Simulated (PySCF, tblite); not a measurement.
# C3H2O3: bond homolysis

What do calculations give for the bond homolysis of C3H2O3 (`O=c1occo1`)?

Programs: tblite 0.8.0 and PySCF 2.14.0, with routines of our own; each step states its level. All values are computed. Atoms count from 0.

## Step 1: The starting structure

8 atoms, charge 0, multiplicity 1; geometry from: start built from the parent or by distance geometry.

## Step 2: Optimising the geometry with GFN2-xTB

What the job is given:

```
{"job": {"kind": "relax", "xc": "GFN2-xTB", "basis": "xTB"}, "charge": 0, "multiplicity": 1}
O      2.502500    -0.012000     0.440000
C      1.213400    -0.024500     0.214700
O      0.572900     1.012900    -0.172000
C     -0.726300     0.712100    -0.322500
C     -0.771000    -0.639100     0.079900
O      0.415700    -1.067100     0.385600
H     -1.550800     1.314300    -0.627300
H     -1.638100    -1.277800     0.107900
```

Command:

```sh
$ OMP_NUM_THREADS=1 python redox_run.py task.json out
```

One launch serves the whole session: the jobs run in the order shown.

Standard output:

```text
step      E/eV     max force
  0    -533.72999    8.414
  1    -534.12370   10.510
  2    -534.49151    3.075
  3    -534.56096    1.103
  4    -534.57786    0.785
  5    -534.58569    0.382
  6    -534.59327    0.235
  7    -534.59639    0.191
  8    -534.59851    0.144
  9    -534.60066    0.113
 10    -534.60206    0.095
 11    -534.60251    0.040
 12    -534.60259    0.020
 13    -534.60261    0.018
 14    -534.60264    0.016
 15    -534.60265    0.011
 16    -534.60266    0.007
```

Step by step:

| step | energy from step 0 (eV) | largest force (eV/Å) |
| --- | --- | --- |
| 0 | 0.0000 | 8.4136 |
| 1 | -0.3937 | 10.5102 |
| 2 | -0.7615 | 3.0748 |
| 3 | -0.8310 | 1.1033 |
| 4 | -0.8479 | 0.7855 |
| 5 | -0.8557 | 0.3823 |
| 6 | -0.8633 | 0.2348 |
| 7 | -0.8664 | 0.1908 |
| 8 | -0.8685 | 0.1443 |
| 9 | -0.8707 | 0.1126 |
| 10 | -0.8721 | 0.0951 |
| 11 | -0.8725 | 0.0399 |
| 12 | -0.8726 | 0.0195 |
| 13 | -0.8726 | 0.0175 |
| 14 | -0.8726 | 0.0158 |
| 15 | -0.8727 | 0.0107 |
| 16 | -0.8727 | 0.0067 |

Close pairs (by a distance rule), those that changed most:

| bond | before (Å) | after (Å) | change (Å) |
| --- | --- | --- | --- |
| O0–C1 | 1.309 | 1.186 | -0.123 |
| C1–O2 | 1.279 | 1.356 | +0.077 |
| C3–C4 | 1.411 | 1.335 | -0.076 |
| C4–O5 | 1.298 | 1.365 | +0.067 |
| C1–O5 | 1.324 | 1.356 | +0.033 |
| O2–C3 | 1.342 | 1.365 | +0.023 |
| C4–H7 | 1.077 | 1.069 | -0.008 |
| C3–H6 | 1.066 | 1.069 | +0.003 |

The final coordinates are the input of the step that follows.

## Step 3: Harmonic vibrations with GFN2-xTB

What the job is given:

```
{"job": {"kind": "ir", "xc": "GFN2-xTB", "basis": "xTB"}, "charge": 0, "multiplicity": 1}
O      2.439821    -0.021511     0.428376
C      1.270985    -0.010307     0.229700
O      0.550753     1.056288    -0.198438
C     -0.748772     0.651927    -0.299709
C     -0.822888    -0.631656     0.057841
O      0.428999    -1.061529     0.391101
H     -1.472493     1.367088    -0.627012
H     -1.628290    -1.331475     0.124491
```

Standard output:

```text
mode    cm-1     km/mol
  1     266.5      0.04
  2     500.4      3.60
  3     558.6      0.00
  4     700.6      0.03
  5     730.0     96.38
  6     747.6      0.01
  7     796.2      6.69
  8     852.4      1.10
  9     916.2     26.91
 10     972.4     89.53
 11    1047.3     92.41
 12    1079.6      9.18
 13    1163.8     84.14
 14    1237.9    173.76
 15    1601.0      0.43
 16    1867.1    789.17
 17    3196.4      9.40
 18    3213.0      0.14
ZPE 128.282  H(298)-E 142.167  G(298)-E 57.562 kJ/mol  S 283.77 J/(mol K)
```

The strongest bands and the atoms that carry them (share of the mass-weighted mode):

| cm⁻¹ | km/mol | atoms |
| --- | --- | --- |
| 730 | 96.4 | C1 72 % |
| 916 | 26.9 | O5 30 %, O2 30 %, H6 12 %, H7 12 % |
| 972 | 89.5 | C1 37 %, O2 16 %, O5 15 %, C4 15 % |
| 1047 | 92.4 | H6 30 %, H7 30 %, O5 14 %, O2 14 % |
| 1164 | 84.1 | O2 26 %, O5 26 %, C3 20 %, C4 20 % |
| 1238 | 173.8 | C3 21 %, C4 21 %, H7 13 %, H6 13 % |
| 1867 | 789.2 | C1 64 %, O0 35 % |
| 3196 | 9.4 | H7 53 %, H6 39 % |

## Step 4: Geometry optimisation at PBE0-D3(BJ)/def2-SVP

Settings changed since step 3:

```diff
@@ -1,2 +1,2 @@
-{"job": {"kind": "ir", "xc": "GFN2-xTB", "basis": "xTB"}, "charge": 0, "multiplicity": 1}
+{"job": {"xc": "PBE0", "basis": "def2-SVP", "d3": "d3bj", "grid": 1, "kind": "geom"}, "charge": 0, "multiplicity": 1}
 O      2.439821    -0.021511     0.428376
```

Standard output:

```text
step   0  E = -340.55803513  max force = 0.013880
step   1  E = -340.55860822  max force = 0.004612
step   2  E = -340.55863663  max force = 0.000328
step   3  E = -340.55865047  max force = 0.001652
step   4  E = -340.55866090  max force = 0.001367
step   5  E = -340.55866310  max force = 0.000346
optimisation converged
```

It took 17 s on 1 thread of Intel Xeon Platinum 8488C, shared host.

Relaxation path:

| step | energy from step 0 (eV) | largest force component (eV/Å) |
| --- | --- | --- |
| 0 | 0.0000 | 0.7137 |
| 1 | -0.0156 | 0.2372 |
| 2 | -0.0164 | 0.0169 |
| 3 | -0.0167 | 0.0849 |
| 4 | -0.0170 | 0.0703 |
| 5 | -0.0171 | 0.0178 |

Close pairs (by a distance rule), those that changed most:

| bond | before (Å) | after (Å) | change (Å) |
| --- | --- | --- | --- |
| C3–H6 | 1.069 | 1.085 | +0.016 |
| C4–H7 | 1.069 | 1.085 | +0.016 |
| C1–O2 | 1.356 | 1.361 | +0.004 |
| C1–O5 | 1.356 | 1.361 | +0.004 |
| O2–C3 | 1.365 | 1.367 | +0.002 |
| O0–C1 | 1.186 | 1.184 | -0.002 |
| C4–O5 | 1.365 | 1.367 | +0.002 |
| C3–C4 | 1.335 | 1.335 | +0.000 |

The end geometry stands in the next job.

| at the end point | value |
| --- | --- |
| point group (found at 0.08 Å tolerance) | C2v |
| rotational constants (GHz, main isotopes) | 9.495, 4.221, 2.922 |
| dipole moment (D) | 4.58 |

## Step 5: Harmonic vibrations (C₃H₂O₃): PBE0-D3(BJ)/def2-SVP

What the job is given:

```
{"job": {"xc": "PBE0", "basis": "def2-SVP", "d3": "d3bj", "grid": 2, "kind": "hessian"}, "charge": 0, "multiplicity": 1}
O      2.457397     0.054417     0.390604
C      1.287774     0.029733     0.210941
O      0.541584     1.009051    -0.368211
C     -0.759851     0.591313    -0.386599
C     -0.819581    -0.620535     0.169094
O      0.443318    -0.983130     0.545645
H     -1.502631     1.254677    -0.817664
H     -1.628931    -1.317385     0.361451
```

Standard output:

```text
coarse grid: 7760 points
cycle   1  E = -340.3221982033  dE =  1.439e+00  |g| = 9.450e-01  |ddm| = 3.337e+00
cycle   2  E = -339.9285656819  dE =  3.936e-01  |g| = 1.730e+00  |ddm| = 1.896e+00
cycle   3  E = -340.4785837826  dE = -5.500e-01  |g| = 2.727e-01  |ddm| = 1.397e+00
cycle   4  E = -340.4917687751  dE = -1.318e-02  |g| = 8.462e-02  |ddm| = 2.482e-01
cycle   5  E = -340.4930358725  dE = -1.267e-03  |g| = 1.025e-02  |ddm| = 5.461e-02
cycle   6  E = -340.4930594829  dE = -2.361e-05  |g| = 3.874e-03  |ddm| = 1.204e-02
cycle   7  E = -340.4930626052  dE = -3.122e-06  |g| = 9.762e-04  |ddm| = 3.433e-03
final grid: 77992 points
cycle   8  E = -340.5586338513  dE = -6.334e-06  |g| = 1.232e-02  |ddm| = 2.165e-02
cycle   9  E = -340.5585990162  dE =  3.484e-05  |g| = 1.843e-02  |ddm| = 2.037e-02
cycle  10  E = -340.5586615606  dE = -6.254e-05  |g| = 1.561e-03  |ddm| = 1.268e-02
cycle  11  E = -340.5586620105  dE = -4.499e-07  |g| = 2.073e-04  |ddm| = 1.165e-03
cycle  12  E = -340.5586620179  dE = -7.440e-09  |g| = 6.862e-05  |ddm| = 1.970e-04
cycle  13  E = -340.5586620190  dE = -1.054e-09  |g| = 1.464e-05  |ddm| = 7.720e-05
cycle  14  E = -340.5586620191  dE = -6.048e-11  |g| = 2.509e-06  |ddm| = 1.719e-05
converged SCF energy = -340.5586620191

mode    cm-1
  1     250.8
  2     542.6
  3     592.1
  4     724.8
  5     758.0
  6     797.7
  7     848.2
  8     924.1
  9     941.1
 10    1084.0
 11    1130.6
 12    1134.5
 13    1237.2
 14    1388.5
 15    1705.2
 16    2010.6
 17    3319.3
 18    3344.3
ZPE 135.977  H(298)-E 149.500  G(298)-E 65.324 kJ/mol  S 282.33 J/(mol K)
```

Wall time 86 s (1 thread of Intel Xeon Platinum 8488C, shared host); peak memory 1.4 GiB.

Zero-point energy 135.98 kJ/mol (xTB gave 128.28).

## Step 6: Single point (C₃H₂O₃): PBE0-D3(BJ)/def2-TZVP

Geometry: PBE0-D3(BJ)/def2-SVP.

Settings changed since step 5:

```diff
@@ -1,2 +1,2 @@
-{"job": {"xc": "PBE0", "basis": "def2-SVP", "d3": "d3bj", "grid": 2, "kind": "hessian"}, "charge": 0, "multiplicity": 1}
+{"job": {"kind": "sp", "xc": "PBE0", "basis": "def2-TZVP", "d3": "d3bj", "grid": 2}, "charge": 0, "multiplicity": 1}
 O      2.457397     0.054417     0.390604
```

Standard output:

```text
coarse grid: 7760 points
cycle   1  E = -340.7897218543  dE =  1.476e+00  |g| = 9.621e-01  |ddm| = 2.510e+00
cycle   2  E = -340.4039742054  dE =  3.857e-01  |g| = 1.760e+00  |ddm| = 1.701e+00
cycle   3  E = -340.9410959846  dE = -5.371e-01  |g| = 2.730e-01  |ddm| = 1.299e+00
cycle   4  E = -340.9533698678  dE = -1.227e-02  |g| = 9.287e-02  |ddm| = 1.877e-01
cycle   5  E = -340.9547447123  dE = -1.375e-03  |g| = 1.358e-02  |ddm| = 4.812e-02
cycle   6  E = -340.9547838699  dE = -3.916e-05  |g| = 4.720e-03  |ddm| = 1.094e-02
cycle   7  E = -340.9547880426  dE = -4.173e-06  |g| = 1.175e-03  |ddm| = 2.937e-03
final grid: 77992 points
cycle   8  E = -340.9501711466  dE = -3.443e-05  |g| = 1.285e-02  |ddm| = 4.654e-02
cycle   9  E = -340.9501333464  dE =  3.780e-05  |g| = 1.947e-02  |ddm| = 1.614e-02
cycle  10  E = -340.9501976812  dE = -6.433e-05  |g| = 1.701e-03  |ddm| = 1.070e-02
cycle  11  E = -340.9501981435  dE = -4.624e-07  |g| = 4.851e-04  |ddm| = 1.106e-03
cycle  12  E = -340.9501981831  dE = -3.962e-08  |g| = 9.202e-05  |ddm| = 2.721e-04
cycle  13  E = -340.9501981849  dE = -1.758e-09  |g| = 2.262e-05  |ddm| = 7.015e-05
converged SCF energy = -340.9501981849
```

Run time: 7.8 s. Hardware: 1 thread of Intel Xeon Platinum 8488C, shared host; peak memory 0.63 GiB.

## Step 7: Relaxing the molecule with GFN2-xTB

This step treats C3HO3 radical, labelled `O=c1o[c]co1` (the label fixes atoms and charge, not where charge and spin sit).

What the job is given:

```
{"job": {"kind": "relax", "xc": "GFN2-xTB", "basis": "xTB"}, "charge": 0, "multiplicity": 2}
O      2.473600     0.048300     0.385300
C      1.277000     0.038400     0.187900
O      0.559000     1.001400    -0.365000
C     -0.762300     0.605900    -0.407200
C     -0.822800    -0.624400     0.180400
O      0.432300    -0.984900     0.536900
H     -1.628500    -1.311600     0.350400
```

Standard output:

```text
step      E/eV     max force
  0    -517.56060    2.114
  1    -517.66562    2.684
  2    -517.71129    0.776
  3    -517.71726    0.642
  4    -517.72035    0.105
  5    -517.72105    0.082
  6    -517.72180    0.097
  7    -517.72205    0.055
  8    -517.72223    0.038
  9    -517.72232    0.035
 10    -517.72239    0.023
 11    -517.72241    0.011
 12    -517.72241    0.007
```

Step by step:

| step | energy from step 0 (eV) | largest force (eV/Å) |
| --- | --- | --- |
| 0 | 0.0000 | 2.1138 |
| 1 | -0.1050 | 2.6843 |
| 2 | -0.1507 | 0.7757 |
| 3 | -0.1567 | 0.6418 |
| 4 | -0.1598 | 0.1046 |
| 5 | -0.1604 | 0.0824 |
| 6 | -0.1612 | 0.0968 |
| 7 | -0.1614 | 0.0549 |
| 8 | -0.1616 | 0.0382 |
| 9 | -0.1617 | 0.0348 |
| 10 | -0.1618 | 0.0230 |
| 11 | -0.1618 | 0.0113 |
| 12 | -0.1618 | 0.0071 |

Distances of close pairs at the start and the end, largest changes first:

| bond | before (Å) | after (Å) | change (Å) |
| --- | --- | --- | --- |
| C1–O2 | 1.322 | 1.387 | +0.065 |
| O2–C3 | 1.380 | 1.325 | -0.055 |
| C1–O5 | 1.372 | 1.328 | -0.044 |
| C4–O5 | 1.354 | 1.397 | +0.043 |
| C3–C4 | 1.365 | 1.326 | -0.039 |
| O0–C1 | 1.213 | 1.187 | -0.026 |
| C4–H6 | 1.073 | 1.066 | -0.006 |

The end geometry stands in the next job.

## Step 8: Vibrational analysis with GFN2-xTB

What the job is given:

```
{"job": {"kind": "ir", "xc": "GFN2-xTB", "basis": "xTB"}, "charge": 0, "multiplicity": 2}
O      2.451474     0.064348     0.372107
C      1.277009     0.004524     0.211119
O      0.531895     1.013939    -0.380381
C     -0.722934     0.588396    -0.384608
C     -0.833621    -0.615609     0.160043
O      0.457517    -0.986335     0.542513
H     -1.632961    -1.295990     0.347978
```

Standard output:

```text
mode    cm-1     km/mol
  1     282.1      0.26
  2     358.7     16.24
  3     488.5      7.74
  4     683.5      4.82
  5     696.2     90.67
  6     727.7      4.78
  7     784.0     54.78
  8     860.9      4.48
  9     989.8     40.17
 10    1006.2     89.46
 11    1104.0     12.72
 12    1252.0    221.68
 13    1590.7      4.46
 14    1829.6    361.12
 15    3228.3     11.00
ZPE 94.996  H(298)-E 109.180  G(298)-E 20.790 kJ/mol  S 296.46 J/(mol K)
```

Which atoms move in the most intense modes:

| cm⁻¹ | km/mol | atoms |
| --- | --- | --- |
| 359 | 16.2 | C3 42 %, C4 29 %, O5 11 % |
| 696 | 90.7 | C1 67 %, O2 11 % |
| 784 | 54.8 | O2 33 %, C1 29 %, O5 21 % |
| 990 | 40.2 | O5 38 %, H6 19 %, C1 18 % |
| 1006 | 89.5 | O5 37 %, H6 32 %, C4 17 % |
| 1104 | 12.7 | H6 31 %, O5 24 %, C4 20 %, C3 11 % |
| 1252 | 221.7 | C3 38 %, O2 30 %, C1 12 % |
| 1830 | 361.1 | C1 63 %, O0 36 % |

## Step 9: Geometry optimisation at PBE0-D3(BJ)/def2-SVP

This step treats C₃HO₃ radical, labelled `O=c1o[c]co1` (the label fixes atoms and charge, not where charge and spin sit).

Settings changed since step 8:

```diff
@@ -1,2 +1,2 @@
-{"job": {"kind": "ir", "xc": "GFN2-xTB", "basis": "xTB"}, "charge": 0, "multiplicity": 2}
+{"job": {"xc": "PBE0", "basis": "def2-SVP", "d3": "d3bj", "grid": 1, "kind": "geom"}, "charge": 0, "multiplicity": 2}
 O      2.451474     0.064348     0.372107
```

Standard output:

```text
step   0  E = -339.85715818  max force = 0.025341
step   1  E = -339.85788784  max force = 0.007751
step   2  E = -339.85795549  max force = 0.000378
step   3  E = -339.85795565  max force = 0.000355
optimisation converged
```

Run time: 16 s. Hardware: 1 thread of Intel Xeon Platinum 8488C, shared host.

Step by step:

| step | energy from step 0 (eV) | largest force component (eV/Å) |
| --- | --- | --- |
| 0 | 0.0000 | 1.3031 |
| 1 | -0.0199 | 0.3986 |
| 2 | -0.0217 | 0.0194 |
| 3 | -0.0217 | 0.0183 |

Close pairs (by a distance rule), those that changed most:

| bond | before (Å) | after (Å) | change (Å) |
| --- | --- | --- | --- |
| C1–O5 | 1.328 | 1.347 | +0.019 |
| C4–H6 | 1.066 | 1.084 | +0.017 |
| O2–C3 | 1.325 | 1.334 | +0.009 |
| C4–O5 | 1.397 | 1.389 | -0.008 |
| O0–C1 | 1.187 | 1.181 | -0.006 |
| C3–C4 | 1.326 | 1.329 | +0.003 |
| C1–O2 | 1.387 | 1.388 | +0.001 |

The final coordinates are the input of the step that follows.

| at the end point | value |
| --- | --- |
| point group (found at 0.08 Å tolerance) | Cs |
| rotational constants (GHz, main isotopes) | 9.855, 4.400, 3.042 |
| dipole moment (D) | 3.52 |
| ⟨S²⟩ | 0.768 |

## Step 10: Harmonic vibrations (C3HO3 radical): PBE0-D3(BJ)/def2-SVP

What the job is given:

```
{"job": {"xc": "PBE0", "basis": "def2-SVP", "d3": "d3bj", "grid": 2, "kind": "hessian"}, "charge": 0, "multiplicity": 2}
O      2.454237     0.054574     0.419069
C      1.290089     0.016477     0.225182
O      0.548804     1.010334    -0.399386
C     -0.714942     0.582081    -0.418555
C     -0.838467    -0.614401     0.146788
O      0.438510    -0.972104     0.558833
H     -1.652649    -1.303662     0.337623
```

Standard output:

```text
coarse grid: 7136 points
cycle   1  E = -339.6123715413  dE =  1.497e+00  |g| = 6.745e-01  |ddm| = 2.345e+00
cycle   2  E = -338.8336075902  dE =  7.788e-01  |g| = 1.488e+00  |ddm| = 1.525e+00
cycle   3  E = -339.7439284046  dE = -9.103e-01  |g| = 3.208e-01  |ddm| = 1.300e+00
cycle   4  E = -339.7898984367  dE = -4.597e-02  |g| = 6.075e-02  |ddm| = 3.000e-01
cycle   5  E = -339.7912920727  dE = -1.394e-03  |g| = 3.242e-02  |ddm| = 7.428e-02
cycle   6  E = -339.7918106494  dE = -5.186e-04  |g| = 1.173e-02  |ddm| = 3.554e-02
cycle   7  E = -339.7919311114  dE = -1.205e-04  |g| = 4.162e-03  |ddm| = 1.746e-02
cycle   8  E = -339.7919656617  dE = -3.455e-05  |g| = 3.784e-03  |ddm| = 1.127e-02
cycle   9  E = -339.7919862607  dE = -2.060e-05  |g| = 1.559e-03  |ddm| = 8.534e-03
cycle  10  E = -339.7919943006  dE = -8.040e-06  |g| = 1.205e-03  |ddm| = 7.298e-03
final grid: 72624 points
cycle  11  E = -339.8579292491  dE = -6.390e-06  |g| = 8.365e-03  |ddm| = 1.449e-02
cycle  12  E = -339.8578945796  dE =  3.467e-05  |g| = 1.278e-02  |ddm| = 1.380e-02
cycle  13  E = -339.8579550013  dE = -6.042e-05  |g| = 9.961e-04  |ddm| = 8.718e-03
cycle  14  E = -339.8579554334  dE = -4.321e-07  |g| = 2.279e-04  |ddm| = 8.590e-04
cycle  15  E = -339.8579555442  dE = -1.108e-07  |g| = 1.133e-04  |ddm| = 5.988e-04
cycle  16  E = -339.8579556010  dE = -5.689e-08  |g| = 8.890e-05  |ddm| = 6.059e-04
cycle  17  E = -339.8579556147  dE = -1.365e-08  |g| = 5.098e-05  |ddm| = 2.807e-04
cycle  18  E = -339.8579556187  dE = -3.984e-09  |g| = 1.936e-05  |ddm| = 1.715e-04
cycle  19  E = -339.8579556191  dE = -4.427e-10  |g| = 8.637e-06  |ddm| = 5.371e-05
cycle  20  E = -339.8579556192  dE = -9.868e-11  |g| = 3.187e-06  |ddm| = 2.464e-05
converged SCF energy = -339.8579556192

mode    cm-1
  1     256.2
  2     514.9
  3     543.0
  4     721.2
  5     745.2
  6     777.6
  7     870.2
  8     920.2
  9    1053.8
 10    1113.8
 11    1179.2
 12    1346.6
 13    1671.2
 14    2017.2
 15    3351.7
ZPE 102.173  H(298)-E 115.672  G(298)-E 28.257 kJ/mol  S 293.19 J/(mol K)
```

Run time: 2.3 min. Hardware: 1 thread of Intel Xeon Platinum 8488C, shared host; peak memory 1.5 GiB.

Zero-point energy 102.17 kJ/mol (xTB gave 95.00).

## Step 11: Single point (C3HO3 radical): PBE0-D3(BJ)/def2-TZVP

Geometry: PBE0-D3(BJ)/def2-SVP.

Settings changed since step 10:

```diff
@@ -1,2 +1,2 @@
-{"job": {"xc": "PBE0", "basis": "def2-SVP", "d3": "d3bj", "grid": 2, "kind": "hessian"}, "charge": 0, "multiplicity": 2}
+{"job": {"kind": "sp", "xc": "PBE0", "basis": "def2-TZVP", "d3": "d3bj", "grid": 2}, "charge": 0, "multiplicity": 2}
 O      2.454237     0.054574     0.419069
```

Standard output:

```text
coarse grid: 7136 points
cycle   1  E = -340.0801698932  dE =  1.534e+00  |g| = 6.852e-01  |ddm| = 1.772e+00
cycle   2  E = -339.3263080454  dE =  7.539e-01  |g| = 1.505e+00  |ddm| = 1.150e+00
cycle   3  E = -340.2061077295  dE = -8.798e-01  |g| = 3.244e-01  |ddm| = 9.801e-01
cycle   4  E = -340.2508923341  dE = -4.478e-02  |g| = 6.469e-02  |ddm| = 2.175e-01
cycle   5  E = -340.2523529747  dE = -1.461e-03  |g| = 3.228e-02  |ddm| = 5.674e-02
cycle   6  E = -340.2528372630  dE = -4.843e-04  |g| = 1.362e-02  |ddm| = 2.623e-02
cycle   7  E = -340.2529703158  dE = -1.331e-04  |g| = 4.582e-03  |ddm| = 1.342e-02
cycle   8  E = -340.2530049143  dE = -3.460e-05  |g| = 4.303e-03  |ddm| = 8.451e-03
cycle   9  E = -340.2530259878  dE = -2.107e-05  |g| = 1.806e-03  |ddm| = 5.847e-03
cycle  10  E = -340.2530367740  dE = -1.079e-05  |g| = 1.163e-03  |ddm| = 6.097e-03
cycle  11  E = -340.2530394108  dE = -2.637e-06  |g| = 6.297e-04  |ddm| = 3.070e-03
final grid: 72624 points
cycle  12  E = -340.2489672828  dE = -3.089e-05  |g| = 8.987e-03  |ddm| = 3.074e-02
cycle  13  E = -340.2489267922  dE =  4.049e-05  |g| = 1.398e-02  |ddm| = 1.067e-02
cycle  14  E = -340.2489930927  dE = -6.630e-05  |g| = 1.262e-03  |ddm| = 7.061e-03
cycle  15  E = -340.2489936403  dE = -5.475e-07  |g| = 3.417e-04  |ddm| = 7.943e-04
cycle  16  E = -340.2489937079  dE = -6.764e-08  |g| = 8.247e-05  |ddm| = 2.905e-04
cycle  17  E = -340.2489937275  dE = -1.959e-08  |g| = 6.870e-05  |ddm| = 2.182e-04
cycle  18  E = -340.2489937399  dE = -1.238e-08  |g| = 4.168e-05  |ddm| = 1.983e-04
cycle  19  E = -340.2489937463  dE = -6.462e-09  |g| = 2.491e-05  |ddm| = 1.946e-04
converged SCF energy = -340.2489937463
```

Run time: 16 s. Hardware: 1 thread of Intel Xeon Platinum 8488C, shared host; peak memory 0.62 GiB.

## Step 12: Single point (H radical): PBE0-D3(BJ)/def2-TZVP

Geometry: atom.

What the job is given:

```
{"job": {"kind": "sp", "xc": "PBE0", "basis": "def2-TZVP", "d3": "d3bj", "grid": 2}, "charge": 0, "multiplicity": 2}
H      0.000000     0.000000     0.000000
```

Standard output:

```text
coarse grid: 624 points
cycle   1  E = -0.4966013722  dE = -7.817e-02  |g| = 5.442e-02  |ddm| = 3.785e-01
cycle   2  E = -0.5010569048  dE = -4.456e-03  |g| = 3.019e-03  |ddm| = 1.413e-01
cycle   3  E = -0.5010729984  dE = -1.609e-05  |g| = 1.338e-04  |ddm| = 9.831e-03
cycle   4  E = -0.5010730072  dE = -8.766e-09  |g| = 3.309e-06  |ddm| = 1.990e-04
final grid: 5376 points
cycle   5  E = -0.5010619175  dE = -8.469e-08  |g| = 4.515e-05  |ddm| = 7.476e-04
cycle   6  E = -0.5010619187  dE = -1.214e-09  |g| = 6.344e-06  |ddm| = 8.104e-05
converged SCF energy = -0.5010619187
```

Wall time 0.04 s (1 thread of Intel Xeon Platinum 8488C, shared host).

## Step 13: Bond homolysis: PBE0-D3(BJ)/def2-TZVP

This step combines the energies above: geometries from PBE0-D3(BJ)/def2-SVP, zero-point and thermal terms from PBE0-D3(BJ)/def2-SVP.

What the job is given:

```
{"job": {"kind": "bd", "cap": 8, "geom": {"xc": "PBE0", "basis": "def2-SVP", "d3": "d3bj", "grid": 1}, "hess": 1, "level": {"xc": "PBE0", "basis": "def2-TZVP", "d3": "d3bj"}}, "charge": 0, "multiplicity": 1}
O      2.457397     0.054417     0.390604
C      1.287774     0.029733     0.210941
O      0.541584     1.009051    -0.368211
C     -0.759851     0.591313    -0.386599
C     -0.819581    -0.620535     0.169094
O      0.443318    -0.983130     0.545645
H     -1.502631     1.254677    -0.817664
H     -1.628931    -1.317385     0.361451
```

Output (the driver's rows laid out field by field):

```text
homolysis bond by bond, PBE0-D3(BJ)/def2-TZVP // PBE0-D3(BJ)/def2-SVP

row 1
  atoms                   3 6
  elements                C H
  length                  1.0852
  fragments               formula C3HO3, charge 0, multiplicity 2, smiles O=c1o[c]co1, kept yes, pieces 1, point_group Cs, largest_spin C 1.008; formula H, charge 0, multiplicity 2, smiles [H], kept yes, pieces 1
  electronic              525.47
  zero_kelvin             491.67
  enthalpy                497.84
  free_energy             460.4
```

Dissociation energies (kJ/mol, gas phase, 298 K for the thermal columns):

| bond | fragments | electronic | enthalpy | free energy |
| --- | --- | --- | --- | --- |
| C3–H6 | O=c1o[c]co1 + [H] | 525.5 | 497.8 | 460.4 |

[end of part 1 of 2]
